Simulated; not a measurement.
# ZnIn31P32H defect cell: single point

Aim: for ZnIn31P32H defect cell, 9 runs in a chain (single point).

Computed with an electronic-structure code (DFT PBE, scalar-relativistic, plane waves, PAW, unless a step's input says otherwise).

### Step 1. The starting structure

It takes space group R3m (No. 160, trigonal). The conventional cell has a = 16.577 Å, b = 16.577 Å, c = 20.303 Å, α = 90.00°, β = 90.00°, γ = 120.00°. H (site symmetry 3m) is surrounded by 1 P at 1.43 Å and 1 Zn at 1.99 Å. P (site symmetry 3m) has 1 H at 1.43 Å as nearest neighbours. Around Zn (site symmetry 3m) lie 1 H at 1.99 Å and 3 P at 2.32 Å. In (site symmetry m) has 4 P at 2.53 to 2.55 Å as nearest neighbours. P (site symmetry m) has 1 Zn at 2.32 Å and 3 In at 2.53 to 2.54 Å as nearest neighbours. Around P (site symmetry 1) lie 4 In at 2.53 to 2.55 Å. In (site symmetry 1) is surrounded by 4 P at 2.53 to 2.55 Å. P (site symmetry m) has 4 In at 2.53 to 2.54 Å as nearest neighbours. Only part of the 21 independent sites is listed.

As a file:

```xyz
65
Lattice="11.7220 0.0000 0.0000 0.0000 11.7220 0.0000 0.0000 0.0000 11.7220" Properties=species:S:1:pos:R:3 pbc="T T T"
H     6.6708    6.6708    6.6708
P     7.4957    7.4957    7.4957
Zn    5.5194    5.5194    5.5194
In    5.8116    8.8501    8.8501
In    8.8501    5.8116    8.8501
In    8.8501    8.8501    5.8116
P     7.2681    4.4458    4.4458
P     4.4458    7.2681    4.4458
P     4.4458    4.4458    7.2681
P     7.3129    4.3804   10.2550
P     7.3129   10.2550    4.3804
P     4.3804    7.3129   10.2550
P    10.2550    7.3129    4.3804
P     4.3804   10.2550    7.3129
P    10.2550    4.3804    7.3129
In    5.8485    2.9422    8.7502
In    5.8485    8.7502    2.9422
In    2.9422    5.8485    8.7502
In    8.7502    5.8485    2.9422
In    2.9422    8.7502    5.8485
In    8.7502    2.9422    5.8485
P     7.3329   10.2803   10.2803
P    10.2803    7.3329   10.2803
P    10.2803   10.2803    7.3329
In   11.7210    5.8538    5.8538
In    5.8538   11.7210    5.8538
In    5.8538    5.8538   11.7210
P     1.4543    7.3221    7.3221
P     7.3221    1.4543    7.3221
P     7.3221    7.3221    1.4543
In    5.8810    2.9414    2.9414
In    2.9414    5.8810    2.9414
In    2.9414    2.9414    5.8810
In    0.0099    8.7938    8.7938
In    8.7938    0.0099    8.7938
In    8.7938    8.7938    0.0099
P     1.4722    4.3935    4.3935
P     4.3935    1.4722    4.3935
P     4.3935    4.3935    1.4722
In    0.0048    2.9324    8.7932
In    0.0048    8.7932    2.9324
In    2.9324    0.0048    8.7932
In    8.7932    0.0048    2.9324
In    2.9324    8.7932    0.0048
In    8.7932    2.9324    0.0048
P     1.4765    4.4028   10.2483
P     1.4765   10.2483    4.4028
P     4.4028    1.4765   10.2483
P    10.2483    1.4765    4.4028
P     4.4028   10.2483    1.4765
P    10.2483    4.4028    1.4765
In    0.0164    0.0164    5.8550
In    0.0164    5.8550    0.0164
In    5.8550    0.0164    0.0164
P     1.4703   10.2605   10.2605
P    10.2605    1.4703   10.2605
P    10.2605   10.2605    1.4703
In   11.7207    2.9330    2.9330
In    2.9330   11.7207    2.9330
In    2.9330    2.9330   11.7207
P     1.4724    1.4724    7.3301
P     1.4724    7.3301    1.4724
P     7.3301    1.4724    1.4724
In    0.0037    0.0037    0.0037
P     1.4678    1.4678    1.4678
```

### Step 2. Single point: ZnIn31P32H defect cell, no spin

input.yaml reads:

```yaml
crystal:
  lattice:
    - [11.722, 0.0, 0.0]
    - [0.0, 11.722, 0.0]
    - [0.0, 0.0, 11.722]
  atoms:
    - { symbol: H, position: [0.569087, 0.569087, 0.569087] }
    - { symbol: P, position: [0.639456, 0.639456, 0.639456] }
    - { symbol: Zn, position: [0.470861, 0.470861, 0.470861] }
    - { symbol: In, position: [0.495785, 0.754997, 0.754997] }
    - { symbol: In, position: [0.754997, 0.495785, 0.754997] }
    - { symbol: In, position: [0.754997, 0.754997, 0.495785] }
    - { symbol: P, position: [0.62004, 0.379268, 0.379268] }
    - { symbol: P, position: [0.379268, 0.62004, 0.379268] }
    - { symbol: P, position: [0.379268, 0.379268, 0.62004] }
    - { symbol: P, position: [0.623863, 0.373693, 0.874849] }
    - { symbol: P, position: [0.623863, 0.874849, 0.373693] }
    - { symbol: P, position: [0.373693, 0.623863, 0.874849] }
    - { symbol: P, position: [0.874849, 0.623863, 0.373693] }
    - { symbol: P, position: [0.373693, 0.874849, 0.623863] }
    - { symbol: P, position: [0.874849, 0.373693, 0.623863] }
    - { symbol: In, position: [0.498935, 0.251, 0.746473] }
    - { symbol: In, position: [0.498935, 0.746473, 0.251] }
    - { symbol: In, position: [0.251, 0.498935, 0.746473] }
    - { symbol: In, position: [0.746473, 0.498935, 0.251] }
    - { symbol: In, position: [0.251, 0.746473, 0.498935] }
    - { symbol: In, position: [0.746473, 0.251, 0.498935] }
    - { symbol: P, position: [0.625564, 0.877007, 0.877007] }
    - { symbol: P, position: [0.877007, 0.625564, 0.877007] }
    - { symbol: P, position: [0.877007, 0.877007, 0.625564] }
    - { symbol: In, position: [0.999915, 0.499386, 0.499386] }
    - { symbol: In, position: [0.499386, 0.999915, 0.499386] }
    - { symbol: In, position: [0.499386, 0.499386, 0.999915] }
    - { symbol: P, position: [0.124066, 0.624645, 0.624645] }
    - { symbol: P, position: [0.624645, 0.124066, 0.624645] }
    - { symbol: P, position: [0.624645, 0.624645, 0.124066] }
    - { symbol: In, position: [0.501703, 0.250928, 0.250928] }
    - { symbol: In, position: [0.250928, 0.501703, 0.250928] }
    - { symbol: In, position: [0.250928, 0.250928, 0.501703] }
    - { symbol: In, position: [0.000845, 0.750195, 0.750195] }
    - { symbol: In, position: [0.750195, 0.000845, 0.750195] }
    - { symbol: In, position: [0.750195, 0.750195, 0.000845] }
    - { symbol: P, position: [0.125595, 0.374808, 0.374808] }
    - { symbol: P, position: [0.374808, 0.125595, 0.374808] }
    - { symbol: P, position: [0.374808, 0.374808, 0.125595] }
    - { symbol: In, position: [0.000407, 0.250161, 0.750148] }
    - { symbol: In, position: [0.000407, 0.750148, 0.250161] }
    - { symbol: In, position: [0.250161, 0.000407, 0.750148] }
    - { symbol: In, position: [0.750148, 0.000407, 0.250161] }
    - { symbol: In, position: [0.250161, 0.750148, 0.000407] }
    - { symbol: In, position: [0.750148, 0.250161, 0.000407] }
    - { symbol: P, position: [0.125957, 0.375604, 0.874283] }
    - { symbol: P, position: [0.125957, 0.874283, 0.375604] }
    - { symbol: P, position: [0.375604, 0.125957, 0.874283] }
    - { symbol: P, position: [0.874283, 0.125957, 0.375604] }
    - { symbol: P, position: [0.375604, 0.874283, 0.125957] }
    - { symbol: P, position: [0.874283, 0.375604, 0.125957] }
    - { symbol: In, position: [0.001395, 0.001395, 0.499484] }
    - { symbol: In, position: [0.001395, 0.499484, 0.001395] }
    - { symbol: In, position: [0.499484, 0.001395, 0.001395] }
    - { symbol: P, position: [0.125435, 0.875323, 0.875323] }
    - { symbol: P, position: [0.875323, 0.125435, 0.875323] }
    - { symbol: P, position: [0.875323, 0.875323, 0.125435] }
    - { symbol: In, position: [0.999886, 0.250212, 0.250212] }
    - { symbol: In, position: [0.250212, 0.999886, 0.250212] }
    - { symbol: In, position: [0.250212, 0.250212, 0.999886] }
    - { symbol: P, position: [0.125613, 0.125613, 0.62533] }
    - { symbol: P, position: [0.125613, 0.62533, 0.125613] }
    - { symbol: P, position: [0.62533, 0.125613, 0.125613] }
    - { symbol: In, position: [0.000315, 0.000315, 0.000315] }
    - { symbol: P, position: [0.125215, 0.125215, 0.125215] }
scf:
  occupations: { method: fixed }
output:
  forces: true
  stress: false
kpoints:
  mp_grid: { grid: [2, 2, 2], shift: [0.5, 0.5, 0.5] }
hamiltonian:
  xc: pbe
```

Command:

```sh
> dft run input.yaml --threads 8 --pin off --max-ram 16384MiB --backend cpu --events-out ev --progress --plain --runs-dir out
```

Output, cut to the lines that bear on the results:

```text
Warning: RAYON_NUM_THREADS=8 ignored (pool sized by the plan → 8); use --threads N
[...]
Pseudopotentials: kind: paw
Pseudopotential: H, paw, valence charge 1, recommended cutoff 420 eV (normal), H.paw
Pseudopotential: P, paw, valence charge 5, recommended cutoff 420 eV (normal), P.paw
Pseudopotential: Zn, paw, valence charge 12, recommended cutoff 420 eV (normal), Zn.paw
Pseudopotential: In, paw, valence charge 13, recommended cutoff 420 eV (normal), In.paw
Functional definition: PBE
[...]
Crystal: 65 atoms, lattice volume = 1610.665 Å³
Basis set: ecut = 420 eV, 31439 PW (Γ), exchange–correlation on 160×160×160 points (8 copies of the dense FFT grid, shifted against one another)
Bands: 353, of which v1, the nominal top of the filled ones, is band 288 counted from 1 (287 counted from 0)
Symmetry: 6 space group operations
Space group: R3m (ITA 160), of the structure as read, at distance tolerance 1.2e-4 Å
k-points: 2 of 8 (time reversal used)
[...]
SCF iter   1: F=—  HF=-201064.178208 eV  |F-HF|=—  |Δ(HF+E_count)|=         —  Δρ=1.94e-3  dr2=1.35e-1  ethr=1.77e-3  ⟨swp⟩=6.0  Hψ=2187  notcnv=0  defer=126
[...]
SCF iter   8: F=-201064.164681 eV  HF=-201064.164681 eV  |F-HF|=1.80e-7  |Δ(HF+E_count)|=   2.17e-6  Δρ=2.20e-6  dr2=9.31e-8  ethr=1.74e-11  ⟨swp⟩=3.0  Hψ=2585  notcnv=0
[...]
SCF converged after 8 iterations
Free energy (F): -201064.164681 eV
[...]
E sigma→0 (E₀):  -201064.164681 eV
Fermi energy:    6.742893 eV
[...]
--- Forces (eV/Å), atoms counted from 1 ---
  atom   1  H     -0.00032984    -0.00032984    -0.00032984
  atom   2  P     -0.00135781    -0.00135781    -0.00135781
  atom   3  Zn     0.00118345     0.00118345     0.00118345
  atom   4  In     0.00046554    -0.00002804    -0.00002804
  atom   5  In    -0.00002804     0.00046554    -0.00002804
  atom   6  In    -0.00002804    -0.00002804     0.00046554
  atom   7  P     -0.00067616     0.00036088     0.00036088
  atom   8  P      0.00036088    -0.00067616     0.00036088
[...]
```

It took 11 s on 8 threads of Intel Xeon 6975P-C (Granite Rapids), shared host; peak memory 4.9 GiB.

### Step 3. Single point

It takes the final geometry of step 2: 1 atom is moved.

input.yaml, as its differences from that of step 2:

```diff
@@ -6,3 +6,3 @@
   atoms:
-    - { symbol: H, position: [0.569087, 0.569087, 0.569087] }
+    - { symbol: H, position: [0.5592362873, 0.5592362873, 0.5592362873] }
     - { symbol: P, position: [0.639456, 0.639456, 0.639456] }
```

Command:

```sh
> dft run input.yaml --threads 8 --pin off --max-ram 16384MiB --backend cpu --events-out ev --progress --plain --runs-dir out
```

Output, cut to the lines that bear on the results:

```text
Warning: RAYON_NUM_THREADS=8 ignored (pool sized by the plan → 8); use --threads N
[...]
[... 6 set-up lines as earlier in the session ...]
[...]
Crystal: 65 atoms, lattice volume = 1610.665 Å³
Basis set: ecut = 420 eV, 31439 PW (Γ), exchange–correlation on 160×160×160 points (8 copies of the dense FFT grid, shifted against one another)
Bands: 353, of which v1, the nominal top of the filled ones, is band 288 counted from 1 (287 counted from 0)
[... 2 set-up lines as earlier in the session ...]
k-points: 2 of 8 (time reversal used)
[...]
SCF iter   1: F=—  HF=-201063.902241 eV  |F-HF|=—  |Δ(HF+E_count)|=         —  Δρ=1.93e-3  dr2=1.23e-1  ethr=1.77e-3  ⟨swp⟩=5.5  Hψ=2191  notcnv=0  defer=126
[...]
SCF iter   8: F=-201063.886831 eV  HF=-201063.886831 eV  |F-HF|=7.43e-8  |Δ(HF+E_count)|=   1.21e-6  Δρ=1.83e-6  dr2=8.98e-8  ethr=1.74e-11  ⟨swp⟩=3.0  Hψ=2466  notcnv=0
[...]
SCF converged after 8 iterations
Free energy (F): -201063.886831 eV
[...]
E sigma→0 (E₀):  -201063.886831 eV
Fermi energy:    6.742040 eV
[...]
--- Forces (eV/Å), atoms counted from 1 ---
  atom   1  H      1.38397554     1.38397554     1.38397554
  atom   2  P     -1.17653595    -1.17653595    -1.17653595
  atom   3  Zn    -0.06914331    -0.06914331    -0.06914331
  atom   4  In    -0.02146895    -0.01399443    -0.01399443
  atom   5  In    -0.01399443    -0.02146895    -0.01399443
  atom   6  In    -0.01399443    -0.01399443    -0.02146895
  atom   7  P     -0.00616924    -0.04674601    -0.04674601
  atom   8  P     -0.04674601    -0.00616924    -0.04674601
[...]
```

Wall time 11 s (8 threads of Intel Xeon 6975P-C (Granite Rapids), shared host); peak memory 4.9 GiB.

### Step 4. Single point

It takes the final geometry of step 2: 1 atom is moved.

input.yaml, as its differences from that of step 3:

```diff
@@ -6,3 +6,3 @@
   atoms:
-    - { symbol: H, position: [0.5592362873, 0.5592362873, 0.5592362873] }
+    - { symbol: H, position: [0.5592362873, 0.5519975214, 0.5664750532] }
     - { symbol: P, position: [0.639456, 0.639456, 0.639456] }
```

Command:

```sh
> dft run input.yaml --threads 8 --pin off --max-ram 16384MiB --backend cpu --events-out ev --progress --plain --runs-dir out
```

Output, cut to the lines that bear on the results:

```text
[...]
SCF converged after 8 iterations
Free energy (F): -201063.876333 eV
[...]
E sigma→0 (E₀):  -201063.876333 eV
Fermi energy:    6.742175 eV
[...]
--- Forces (eV/Å), atoms counted from 1 ---
  atom   1  H      1.37858006     1.50586305     1.25680453
  atom   2  P     -1.18872776    -1.34433471    -1.02714251
  atom   3  Zn    -0.05647536    -0.01755853    -0.09784081
  atom   4  In    -0.02056199    -0.02150908    -0.00787194
  atom   5  In    -0.00240493     0.01777559     0.00297919
  atom   6  In    -0.02225003    -0.03049732    -0.06165102
  atom   7  P     -0.00644860    -0.04678176    -0.04740408
  atom   8  P     -0.04261009    -0.01291962    -0.04267164
[...]
```

Wall time 21 s (8 threads of Intel Xeon 6975P-C (Granite Rapids), shared host); peak memory 8.6 GiB.

[end of part 1 of 2]
